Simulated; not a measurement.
**Monolayer CrF2 (1H type, a generated structure): what a tunnelling microscope would see**

The task: relax monolayer CrF2 (1H type, a generated structure) and compute the vacuum tail of its states by energy, as an STM tip samples it.

Method: DFT PBE+D3(BJ), scalar-relativistic, plane waves, PAW.

## Step 1: The starting structure

Symmetry: P-6m2, No. 187, hexagonal system. Conventional cell: a = 2.523 Å, b = 2.523 Å, c = 19.369 Å, α = 90.00°, β = 90.00°, γ = 120.00°. Cr (site symmetry -6m2) is surrounded by 6 F at 1.88 Å. F (site symmetry 3m) is surrounded by 3 Cr at 1.88 Å.

Coordinates:

```
Cr F
1.0
     2.52323    0.00000    0.00000
    -1.26162    2.18518    0.00000
     0.00000    0.00000   19.36887
Cr F
1 2
Direct
  0.00000 0.00000 0.50000
  0.33333 0.66667 0.56115
  0.33333 0.66667 0.43885
```

Free-standing sheet.

## Step 2: Relaxing the sheet and its cell in the plane

Input file input.yaml:

```yaml
crystal:
  lattice:
    - [2.52323384, 0.0, 0.0]
    - [-1.26161692, 2.18518461, 0.0]
    - [0.0, 0.0, 19.36886704]
  atoms:
    - { symbol: Cr, position: [0.0, 0.0, 0.5], spin: 3.0 }
    - { symbol: F, position: [0.33333333, 0.66666667, 0.5611514095] }
    - { symbol: F, position: [0.33333333, 0.66666667, 0.4388485905] }
basis:
  ecutwfc: 600.0
  fft_grid_basis: typed
kpoints:
  mp_grid: { grid: [15, 15, 1] }
hamiltonian:
  xc: pbe
  dispersion: d3bj
  pseudopotentials: { kind: paw }
scf:
  occupations: { method: gaussian, width: 0.05 }
output:
  forces: true
  eigenvalues: true
  populations: true
  stress: true
efield:
  axis: 3
  dipole_correction: true
  ramp_width: 0.04
magnetization:
  spin_polarized: true
relax:
  adjacent_minimum: "off"
  f_tol: 0.02
  max_steps: 60
  cell: { fix: [c, alpha, beta], stress_tol: 0.05 }
```

Command:

```bash
dft run input.yaml --threads 1 --pin off --max-ram 2211MiB --backend cpu --events-out ev --progress --plain --runs-dir out
```

What it wrote:

```text
Warning: RAYON_NUM_THREADS=1 ignored (pool sized by the plan → 1); use --threads N
Engine: dft, aarch64-unknown-linux-gnu
Pseudopotentials: kind: paw
Pseudopotential: Cr, paw, valence charge 14, recommended cutoff 420 eV (normal), Cr.paw
Pseudopotential: F, paw, valence charge 7, recommended cutoff 420 eV (normal), F.paw
Functional definition: PBE
  parameter kappa = 0.804
  parameter beta = 0.06672455060314922
  exchange = pbe_x(kappa = kappa, mu = beta*pi^2/3)
  correlation = pbe_c(beta = beta)
Crystal: 3 atoms, lattice volume = 106.795 Å³
Basis set: ecut = 600 eV, 3461 PW (Γ), exchange–correlation on 48×48×320 points (8 copies of the dense FFT grid, shifted against one another)
Bands: 20, of which v1, the nominal top of the filled ones, is band 14 counted from 1 (13 counted from 0)
Symmetry: 6 space group operations
k-points: 27 of 225 (time reversal used)
Non-local potential: Cr, projectors of the file, l = 0: 3, l = 1: 2, l = 2: 3, l = 3: 1
Non-local potential: F, projectors of the file, l = 0: 2, l = 1: 2, l = 2: 1
PAW form: soft (Blöchl's): semilocal exchange-correlation on the pseudo side does not see the compensation charge
PAW one-centre angular grid: Cr, 590 points (default); XC on 64 Gauss nodes
PAW one-centre angular grid: F, 110 points (default); XC on 64 Gauss nodes
Initial density: superposition of atomic densities (neutral atoms: chi_scale 0, normalization atom)
Starting moments: Σ|m| = 3 μB on 1 of 3 sites
Initial wavefunctions: pseudopotential atomic-orbital guess
Functional: x = pbe(κ = 0.804, μ = 0.2195149727645171), c = pbe(β = 0.06672455060314922)
SCF iter   1: F=—  HF=-4994.456653 eV  |F-HF|=—  |Δ(HF+E_count)|=         —  Δρ=5.57e-2 (↑5.57e-2 ↓3.79e-2)  dr2=6.57e0  dr2_m=3.58e-1  M=2.000 μB ∫|m|=2.002 μB  β_m=0.90  ethr=3.10e-3  p=0.000 e·Å  D=1.67e-14 V/Å  ΔV_dip=-0.00 eV  dr2_dipole=5.08e-12  V_vac-E_F(+/−)=4.52/4.52 eV  ⟨swp⟩=8.4  Hψ=6519  notcnv=0
Mixer restart at iter 1: flushing history
efield: sawtooth ramp at fractional position 0.9800 (placed from the atoms, in the widest stretch of the axis that holds none; the zero of the levels goes with the place), width 0.0400; the density the first Hamiltonian is built on has a dipole p = 0.000 e·Å; the dipole correction subtracts the counter field D = 1.67e-14 V/Å, which shifts the + side's vacuum level by -0.00 eV against the − side's; the planar-averaged density in the ramp window peaks in size at 2.2e-6 e/Å³
preconditioner: auto → LDOS  [metal: Δε(μ)=0.021 eV  Ē_g=17.726 eV  σ=0.050 eV  W_gap=0.24  n_scr=12 (ndim 8)  ℏωp=16.1 eV  f_vac=0.732  D(μ)=3.17/eV (n_scr^D=14)]
spin=Collinear: LDOS preconditioning applied to the charge; magnetization (m = ρ↑ − ρ↓) channel mixes plain (no charge-response kernel on spin).
SCF iter   2: F=—  HF=-4993.690884 eV  |F-HF|=—  |Δ(HF+E_count)|=   7.66e-1  Δρ=3.45e-2 (↑3.45e-2 ↓3.10e-2)  dr2=3.96e0  dr2_m=7.85e-3  M=2.000 μB ∫|m|=2.011 μB  β_m=0.30  ethr=3.10e-3  p=-0.000 e·Å  D=-4.21e-5 V/Å  ΔV_dip=0.00 eV  dr2_dipole=1.21e-8  V_vac-E_F(+/−)=3.72/3.72 eV  ⟨swp⟩=3.3  Hψ=2226  notcnv=0  defer=97  κ⁻¹=1.0e0(r=1)
SCF iter   3: F=—  HF=-4992.583945 eV  |F-HF|=—  |Δ(HF+E_count)|=    1.11e0  Δρ=2.82e-2 (↑1.57e-2 ↓2.82e-2)  dr2=8.34e-1  dr2_m=3.37e-1  M=2.000 μB ∫|m|=2.026 μB  β_m=1.00  ethr=3.10e-3  p=-0.000 e·Å  D=-1.00e-4 V/Å  ΔV_dip=0.00 eV  dr2_dipole=7.28e-8  V_vac-E_F(+/−)=2.77/2.77 eV  ⟨swp⟩=3.5  Hψ=2447  notcnv=0  defer=97  κ⁻¹=1.8e-2(r=2)
SCF iter   4: F=—  HF=-4992.599385 eV  |F-HF|=—  |Δ(HF+E_count)|=   1.54e-2  Δρ=4.30e-3 (↑4.17e-3 ↓4.30e-3)  dr2=2.03e-2  dr2_m=5.16e-3  M=2.000 μB ∫|m|=2.007 μB  β_m=1.00  ethr=2.98e-3  p=-0.000 e·Å  D=-5.67e-5 V/Å  ΔV_dip=0.00 eV  dr2_dipole=1.14e-8  V_vac-E_F(+/−)=3.60/3.60 eV  ⟨swp⟩=3.6  Hψ=2155  notcnv=0  defer=95  κ⁻¹=8.6e-4(r=3)
SCF iter   5: F=—  HF=-4992.617686 eV  |F-HF|=—  |Δ(HF+E_count)|=         —  Δρ=2.54e-3 (↑2.54e-3 ↓2.14e-3)  dr2=6.66e-3  dr2_m=5.41e-4  M=2.000 μB ∫|m|=2.010 μB  β_m=1.00  ethr=7.24e-5  p=-0.000 e·Å  D=-4.35e-5 V/Å  ΔV_dip=0.00 eV  dr2_dipole=8.15e-9  V_vac-E_F(+/−)=3.68/3.68 eV  ⟨swp⟩=2.9  Hψ=2308  notcnv=0  defer=92  κ⁻¹=8.6e-4(r=3)
SCF iter   6: F=—  HF=-4992.624399 eV  |F-HF|=—  |Δ(HF+E_count)|=   6.71e-3  Δρ=1.43e-3 (↑1.43e-3 ↓1.40e-3)  dr2=2.59e-3  dr2_m=1.85e-5  M=2.000 μB ∫|m|=2.011 μB  β_m=1.00  ethr=2.38e-5  p=-0.000 e·Å  D=-3.24e-5 V/Å  ΔV_dip=0.00 eV  dr2_dipole=5.31e-9  V_vac-E_F(+/−)=3.67/3.67 eV  ⟨swp⟩=2.2  Hψ=1474  notcnv=0  defer=92  κ⁻¹=4.9e-4(r=4)
SCF iter   7: F=—  HF=-4992.631743 eV  |F-HF|=—  |Δ(HF+E_count)|=   7.34e-3  Δρ=4.72e-4 (↑2.23e-4 ↓4.72e-4)  dr2=1.08e-4  dr2_m=3.90e-5  M=2.000 μB ∫|m|=2.012 μB  β_m=1.00  ethr=9.23e-6  p=-0.000 e·Å  D=-1.44e-5 V/Å  ΔV_dip=0.00 eV  dr2_dipole=1.56e-9  V_vac-E_F(+/−)=3.65/3.65 eV  ⟨swp⟩=2.7  Hψ=2007  notcnv=0  defer=92  κ⁻¹=3.1e-5(r=5)
SCF iter   8: F=—  HF=-4992.632474 eV  |F-HF|=—  |Δ(HF+E_count)|=   7.31e-4  Δρ=1.42e-4 (↑1.42e-4 ↓1.39e-4)  dr2=1.91e-5  dr2_m=6.74e-7  M=2.000 μB ∫|m|=2.012 μB  β_m=1.00  ethr=3.85e-7  p=-0.000 e·Å  D=-9.88e-6 V/Å  ΔV_dip=0.00 eV  dr2_dipole=7.07e-10  V_vac-E_F(+/−)=3.64/3.64 eV  ⟨swp⟩=2.6  Hψ=2017  notcnv=0  defer=92  κ⁻¹=5.6e-6(r=6)
SCF iter   9: F=—  HF=-4992.632750 eV  |F-HF|=—  |Δ(HF+E_count)|=   2.76e-4  Δρ=8.75e-5 (↑8.75e-5 ↓5.44e-5)  dr2=4.80e-6  dr2_m=1.32e-6  M=2.000 μB ∫|m|=2.012 μB  β_m=1.00  ethr=6.84e-8  p=-0.000 e·Å  D=-5.59e-6 V/Å  ΔV_dip=0.00 eV  dr2_dipole=2.18e-10  V_vac-E_F(+/−)=3.64/3.64 eV  ⟨swp⟩=3.1  Hψ=2300  notcnv=0  defer=92  κ⁻¹=6.0e-7(r=7)
SCF iter  10: F=—  HF=-4992.632784 eV  |F-HF|=—  |Δ(HF+E_count)|=   3.42e-5  Δρ=4.70e-5 (↑4.70e-5 ↓3.29e-5)  dr2=1.68e-6  dr2_m=4.13e-7  M=2.000 μB ∫|m|=2.012 μB  β_m=1.00  ethr=1.72e-8  p=-0.000 e·Å  D=-3.63e-6 V/Å  ΔV_dip=0.00 eV  dr2_dipole=9.28e-11  V_vac-E_F(+/−)=3.64/3.64 eV  ⟨swp⟩=2.4  Hψ=1646  notcnv=0  defer=92  κ⁻¹=1.6e-7(r=8)
SCF iter  11: F=—  HF=-4992.632793 eV  |F-HF|=—  |Δ(HF+E_count)|=   8.77e-6  Δρ=1.52e-5 (↑1.52e-5 ↓1.01e-5)  dr2=1.88e-7  dr2_m=8.07e-8  M=2.000 μB ∫|m|=2.012 μB  β_m=1.00  ethr=5.99e-9  p=-0.000 e·Å  D=-1.33e-6 V/Å  ΔV_dip=0.00 eV  dr2_dipole=1.19e-11  V_vac-E_F(+/−)=3.64/3.64 eV  ⟨swp⟩=2.0  Hψ=1924  notcnv=0  defer=92  κ⁻¹=1.6e-8(r=8)
SCF iter  12: F=—  HF=-4992.632795 eV  |F-HF|=—  |Δ(HF+E_count)|=   1.65e-6  Δρ=3.94e-6 (↑3.80e-6 ↓3.94e-6)  dr2=2.32e-8  dr2_m=1.45e-9  M=2.000 μB ∫|m|=2.012 μB  β_m=1.00  ethr=6.70e-10  p=-0.000 e·Å  D=-6.89e-7 V/Å  ΔV_dip=0.00 eV  dr2_dipole=3.91e-12  V_vac-E_F(+/−)=3.64/3.64 eV  ⟨swp⟩=3.1  Hψ=2236  notcnv=0  defer=92  κ⁻¹=1.4e-8(r=8)
iter 13 did not close the SCF: its close was put off until two iterations running show no level that it waits for move by more than its bar (scf_convergence_deferred on its scf_iter line)
SCF iter  13: F=-4992.632795 eV  HF=-4992.632795 eV  |F-HF|=3.04e-7  |Δ(HF+E_count)|=   2.47e-7  Δρ=5.55e-6 (↑5.55e-6 ↓2.41e-6)  dr2=2.12e-8  dr2_m=4.13e-9  M=2.000 μB ∫|m|=2.012 μB  β_m=1.00  ethr=8.28e-11  p=-0.000 e·Å  D=-5.28e-7 V/Å  ΔV_dip=0.00 eV  dr2_dipole=2.40e-12  V_vac-E_F(+/−)=3.64/3.64 eV  ⟨swp⟩=11.2  Hψ=6046  notcnv=0  κ⁻¹=6.4e-7(r=8)
iter 14 did not close the SCF: its close was put off until two iterations running show no level that it waits for move by more than its bar (scf_convergence_deferred on its scf_iter line)
SCF iter  14: F=-4992.632795 eV  HF=-4992.632795 eV  |F-HF|=1.71e-8  |Δ(HF+E_count)|=   2.96e-7  Δρ=1.48e-6 (↑1.48e-6 ↓7.85e-7)  dr2=2.35e-9  dr2_m=1.64e-10  M=2.000 μB ∫|m|=2.012 μB  β_m=1.00  ethr=7.57e-11  p=-0.000 e·Å  D=-1.94e-7 V/Å  ΔV_dip=0.00 eV  dr2_dipole=3.25e-13  V_vac-E_F(+/−)=3.64/3.64 eV  ⟨swp⟩=6.8  Hψ=4880  notcnv=0  κ⁻¹=7.8e-8(r=8)
iter 15 did not close the SCF: its close was put off until two iterations running show no level that it waits for move by more than its bar (scf_convergence_deferred on its scf_iter line)
SCF iter  15: F=-4992.632795 eV  HF=-4992.632795 eV  |F-HF|=1.03e-9  |Δ(HF+E_count)|=   1.71e-8  Δρ=4.61e-7 (↑4.61e-7 ↓2.91e-7)  dr2=2.20e-10  dr2_m=1.19e-11  M=2.000 μB ∫|m|=2.012 μB  β_m=1.00  ethr=8.38e-12  p=-0.000 e·Å  D=-9.40e-8 V/Å  ΔV_dip=0.00 eV  dr2_dipole=7.87e-14  V_vac-E_F(+/−)=3.64/3.64 eV  ⟨swp⟩=4.9  Hψ=4000  notcnv=0  κ⁻¹=8.5e-7(r=8)
SCF iter  16: F=-4992.632795 eV  HF=-4992.632795 eV  |F-HF|=8.11e-10  |Δ(HF+E_count)|=  3.01e-10  Δρ=7.84e-8 (↑6.60e-8 ↓7.84e-8)  dr2=6.37e-12  dr2_m=5.72e-13  M=2.000 μB ∫|m|=2.012 μB  ethr=1.00e-12  p=-0.000 e·Å  D=-3.38e-8 V/Å  ΔV_dip=0.00 eV  dr2_dipole=1.05e-14  V_vac-E_F(+/−)=3.64/3.64 eV  ⟨swp⟩=2.4  Hψ=3737  notcnv=0
SCF 1 converged in 16 iterations: F = -4992.632795 eV  dr2 = 6.37e-12
relax step   1: F+E_penalty+E_count = -4992.63279523 eV  Δ(F+E_penalty+E_count) = +0.000e0 eV  max|allowed force component| = 4.411e0 eV/Å  Δτ_max = 0.0000 Å  P = +16.704 GPa  Ω = 106.795 Å³  fix = [c, alpha, beta]  reactions: c +15.674 GPa  (16 SCF iters, dr2 threshold 1.00e-7 eV, accepted)
[... 25 lines left out ...]
relax step   2: F+E_penalty+E_count = -4993.56991716 eV  Δ(F+E_penalty+E_count) = -9.371e-1 eV  max|allowed force component| = 2.231e0 eV/Å  Δτ_max = 0.0392 Å  P = +8.088 GPa  Ω = 115.569 Å³  energy of the carried Pulay correction = -7.830e-4 eV  fix = [c, alpha, beta]  reactions: c +7.565 GPa  (13 SCF iters, dr2 threshold 3.00e-7 eV, accepted)
[... 19 lines left out ...]
relax step   3: F+E_penalty+E_count = -4993.97947490 eV  Δ(F+E_penalty+E_count) = -4.096e-1 eV  max|allowed force component| = 6.349e-1 eV/Å  Δτ_max = 0.0405 Å  P = +2.307 GPa  Ω = 124.827 Å³  energy of the carried Pulay correction = -1.545e-3 eV  fix = [c, alpha, beta]  reactions: c +2.057 GPa  (11 SCF iters, dr2 threshold 3.00e-7 eV, accepted)
[... 18 lines left out ...]
relax step   4: F+E_penalty+E_count = -4994.02952049 eV  Δ(F+E_penalty+E_count) = -5.005e-2 eV  max|allowed force component| = 1.366e-1 eV/Å  Δτ_max = 0.0139 Å  P = +0.528 GPa  Ω = 129.164 Å³  energy of the carried Pulay correction = -1.882e-3 eV  fix = [c, alpha, beta]  reactions: c +0.430 GPa  (10 SCF iters, dr2 threshold 3.00e-7 eV, accepted)
[... 16 lines left out ...]
relax step   5: F+E_penalty+E_count = -4994.03056810 eV  Δ(F+E_penalty+E_count) = -1.048e-3 eV  max|allowed force component| = 1.384e-1 eV/Å  Δτ_max = 0.0112 Å  P = +0.099 GPa  Ω = 131.914 Å³  energy of the carried Pulay correction = -2.089e-3 eV  fix = [c, alpha, beta]  reactions: c +0.424 GPa  (9 SCF iters, dr2 threshold 3.00e-7 eV, accepted)
[... 14 lines left out ...]
relax step   6: F+E_penalty+E_count = -4994.03277216 eV  Δ(F+E_penalty+E_count) = -2.204e-3 eV  max|allowed force component| = 7.484e-3 eV/Å  Δτ_max = 0.0134 Å  P = +0.012 GPa  Ω = 130.869 Å³  energy of the carried Pulay correction = -2.011e-3 eV  fix = [c, alpha, beta]  reactions: c +0.021 GPa  (7 SCF iters, dr2 threshold 3.00e-7 eV, accepted)
[... 22 lines left out ...]
relax step   7: F+E_penalty+E_count = -4994.03491298 eV  Δ(F+E_penalty+E_count) = -2.141e-3 eV  max|allowed force component| = 6.983e-3 eV/Å  Δτ_max = 0.0000 Å  P = +0.010 GPa  Ω = 130.869 Å³  fix = [c, alpha, beta]  reactions: c +0.020 GPa  stress off target by 4.80e-3 GPa on what of the cell is left free  SCF on the basis re-selected at this cell (its energy is not comparable with the rows above)  (13 SCF iters)
basis re-selected at this cell: Δ(F+E_penalty+E_count) = -2.141e-3 eV, ΔP = -0.002 GPa vs the last step (what re-selecting the basis moved, of the pressure what is left beyond the Pulay correction that the steps carried, after the strain that the cell walked since its last selection, with what the two solves' SCF thresholds leave and, on support functions, any second-order correction that the steps lacked; it is no measure of the basis error at this ecutwfc). This SCF's stress stands 4.80e-3 GPa from its target on what of the cell is left free (relax.cell.stress_tol is 5.00e-2 GPa) and its largest allowed force component is 6.98e-3 eV/Å (relax.f_tol is 2.00e-2 eV/Å): within both
SCF converged after 13 iterations
Stability not checked: this state was not tested for a lower state beside it, because the mixer in use, unlike msr1, does not test its closes by its own steps (another_mixer; see scf.mixing.algorithm and scf.lower_state_search)
an eigenvalue changed by more than its tolerance at an iteration that met the thresholds in force, so the SCF went on 2 times, its first undamped step at iteration 12: the last check found none over its tolerance
Magnetization: 2.0000 μB (15.0000 up, 13.0000 down)
Absolute magnetization: 2.0312 μB (∫|ρ↑−ρ↓|, with the PAW one-centre terms)
Spin contamination: 0.0186 ħ² per cell (⟨S²⟩ above its minimum at these occupations)
Per-site moments (μB) at R_I (Å): [(1.702988605984631, 0.8493432364857442), (0.03632427749163722, 0.8493432364857442), (0.03632427866892872, 0.8493432415759696)]
Free energy (F): -4994.034913 eV
Harris-Foulkes:  -4994.034913 eV  (|F-HF|=1.55e-11)
Internal energy: -4994.029690 eV  (E = F + TS)
E sigma→0 (E₀):  -4994.032302 eV
Entropy (-TS):   -0.005223 eV (-1.741 meV/atom)
Fermi energy:    -1.710668 eV
Dipole field:    D = -0.000000 V/Å  (p = -0.000000 e·Å, saw-weighted, corrected)
Work function:   Φ+ = 5.5079 eV   Φ− = 5.5079 eV
Levels:          The Fermi level and band energies are counted from a zero that moves with the ramp; work functions are not
--- Per-component energies (eV) ---
  E_band       = -639.587296
  E_kinetic    = 753.072560
  E_local      = -25410.265198  (includes V_loc(G=0)·N_el)
  E_nonlocal   = 229.578043
  E_hartree    = 12270.004801
  E_xc         = -296.638668
  E_vxc        = -379.216077  (∫ρ·V_xc dr)
  E_paw        = -1597.361316  (= ΣΔE_a)
  E_vpaw       = -372.767095  (= ΣTr[D̂ρ^β])
  E_aug_tail   = 0.000827  (compensation charges beyond the density's cutoff)
  E_efield     = 0.000000  (sawtooth field / dipole correction)
  E_vefield    = 0.000000  (∫n·V_field dr)
  E_ewald      = 9057.856582
  E_disp       = -0.277321  (pairwise vdW)
  E_smearing   = -0.005223  (= −TS)
  E_closure    = 0.000000  (closes the sum)
  Σ components = -4994.034913   (vs F -4994.034913, Δ=0.00e0)
--- Forces (eV/Å), atoms counted from 1 ---
  atom   1  Cr     0.00000000     0.00000000    -0.00000034
  atom   2  F      0.00000000    -0.00000000     0.00698318
  atom   3  F      0.00000000    -0.00000000    -0.00698288
  max |Σ_I F_I| component: 4.17e-8 eV/Å
--- Stress (GPa, compression-positive) ---
        0.004799       0.000000       0.000000
        0.000000       0.004799       0.000000
        0.000000       0.000000       0.020157
  P = ⅓ Tr σ = 0.0099 GPa (0.099 kbar)
--- Band table (eV; the first three rows and the last of 54) ---
  k-point 0 ↑: bands = ["-74.9157", "-46.4728", "-46.0425", "-46.0425", "-27.3881", "-26.8546", "-10.1872", "-7.9845", "-7.9845", "-7.7055", "-7.5783", "-7.5783", "-3.6186", "-2.4781", "-2.4781", "-1.8094", "-1.8094", "0.2665", "3.1490", "3.5826"]
  k-point 1 ↑: bands = ["-74.9138", "-46.4701", "-46.0563", "-46.0456", "-27.3635", "-26.8460", "-10.1358", "-8.1096", "-7.9732", "-7.8242", "-7.6191", "-7.5446", "-3.6563", "-2.4622", "-2.4490", "-1.8377", "-1.7769", "0.4587", "3.2856", "3.6934"]
  k-point 2 ↑: bands = ["-74.9087", "-46.4623", "-46.0950", "-46.0542", "-27.2938", "-26.8212", "-9.9938", "-8.4367", "-8.0686", "-7.9429", "-7.7314", "-7.5431", "-3.7587", "-2.4112", "-2.3614", "-1.8864", "-1.6882", "0.9861", "3.6717", "4.0235"]
  k-point 26 ↓: bands = ["-72.7828", "-44.2936", "-44.2920", "-44.2501", "-26.6550", "-26.5426", "-9.4341", "-9.0531", "-8.9647", "-8.9103", "-8.3829", "-7.6495", "-2.0975", "-0.3179", "0.0996", "0.2173", "0.3100", "7.1394", "10.1140", "10.5749"]
--- Relaxed structure (6 steps of the walk, 6 accepted, 1 SCFs on fresh bases) ---
  F+E_penalty+E_count = -4994.03491298 eV   max|allowed force component| = 6.983e-3 eV/Å   (the final SCF, on the basis selected at the relaxed cell)
  cell:  # Å, volume = 130.8692 Å³
    - [2.793195093721582, -2.7313882388524362e-34, 7.430674476639803e-81]
    - [-1.396597546860791, 2.4189779088889463, -2.618416470498143e-81]
    - [5.703940059520329e-80, 9.722799818289204e-81, 19.36886704]
  atoms:
    - { symbol: Cr, position: [3.7007434766021547e-17, 3.289549685743081e-17, 0.5000000003415637] }
    - { symbol: F, position: [0.3333333333333334, 0.6666666666666667, 0.5660953567050937] }
    - { symbol: F, position: [0.3333333333333334, 0.6666666666666667, 0.4339046429533426] }
--- Löwdin populations: 3 sites ---
  site symbol       q [e]    m [muB]
     0     Cr     12.9763     1.8810
     1      F      7.4471     0.0494
     2      F      7.4471     0.0494
  spilling = 0.004621 (of n_electrons = 28.000000)
```

It took 6.2 min on 1 thread of Arm Neoverse N1, shared host; peak memory 0.55 GiB.

Relaxation path:

```csv
step,E - E(step 1) (eV/cell),largest force component (eV/Å)
1,0.0000,4.4109
2,-0.9371,2.2306
3,-1.3467,0.6349
4,-1.3967,0.1366
5,-1.3978,0.1384
6,-1.4000,0.0075
7,-1.4021,0.0070
```

Step 1 is the start. Step 7 repeats the geometry before it on a plane-wave basis chosen anew for that cell, so its energy need not be comparable with the rows above.


|  | before | after | change |
| --- | --- | --- | --- |
| a (Å) | 2.523 | 2.793 | +10.7 % |
| b (Å) | 2.523 | 2.793 | +10.7 % |
| γ (°) | 120.00 | 120.00 | +0.0 % |
| thickness between outer atoms (Å) | 2.369 | 2.560 | +8.1 % |

The cell repeats along c, and a dipole correction in the vacuum removes the field between the copies.

Read from this run: work function 5.51 eV.

## Step 3: The cell for the images

Clean surface before relaxation. Its planes from the bottom up:

```
plane  atoms per cell  height over the lowest (Å)
    1               F                        0.00
    2              Cr                        1.28
    3               F                        2.56
```

(Continued in part 2 of 3.)
